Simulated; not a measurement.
C2H3NOSe, SMILES NC(O)=C=[Se]: vertical spin-state energies, run with the program's Python interface.

`spin_c2h3nose.py`
```python
import dft as az

BASIS_SET = "def2-TZVP"
XC = "pbe"

mol = (
    az.Crystal.molecule()
    .atom("N", (0.5855, -0.0877, 1.2232))
    .atom("C", (0.076, -0.202, -0.1319))
    .atom("O", (-0.3371, -1.4573, -0.5991))
    .atom("C", (0.0961, 0.8456, -0.9322))
    .atom("Se", (-1.1725, 2.3943, -1.5025))
    .atom("H", (0.5819, -0.8545, 1.8448))
    .atom("H", (0.8579, 0.893, 1.5814))
    .atom("H", (-0.5956, -1.5884, -1.5395))
)

calc = mol.calculation().basis(gaussian=BASIS_SET).functional(XC)
found = {}
for unpaired in [0, 2, 4]:
    data = calc.spin("collinear", total=unpaired).run().report
    s = unpaired / 2
    found[unpaired] = data["free_energy_ev"]
    print(f"2S+1 = {unpaired + 1}: E = {found[unpaired]:.5f} eV, <S^2> = {abs(data['mean_field']['state']['spin_squared']):.3f} (pure state {s * (s + 1):.2f})")
lowest = min(found, key=found.get)
for unpaired, e in found.items():
    print(f"multiplicity {unpaired + 1}: {(e - found[lowest]):.3f} eV above the lowest")
```

Which spin state is lowest at this geometry, and how far above lie the others?

In order: multiplicity 1 (+0.00 eV), multiplicity 3 (+0.32 eV) and multiplicity 5 (+3.12 eV), all at the one geometry.

What the script printed:

```console
$ python spin_c2h3nose.py
2S+1 = 1: E = -70991.79250 eV, <S^2> = 0.061 (pure state 0.00)
2S+1 = 3: E = -70991.46938 eV, <S^2> = 2.008 (pure state 2.00)
2S+1 = 5: E = -70988.66879 eV, <S^2> = 6.006 (pure state 6.00)
multiplicity 1: 0.000 eV above the lowest
multiplicity 3: 0.323 eV above the lowest
multiplicity 5: 3.124 eV above the lowest
```

Notes:
- Total energies depend on the basis set; only differences at equal settings carry meaning.
- The geometry is a force-field or estimated start, not a minimum of this method, and the basis set is short of its limit. All parts are taken at fixed geometry, without zero-point energy.
- The expectation value of S² is noticeably off S(S+1) in at least one run, so that state is spin-contaminated.
- Run time: 100 s on 1 thread of Arm Neoverse V1, on a shared host, peak memory 0.6 GiB.
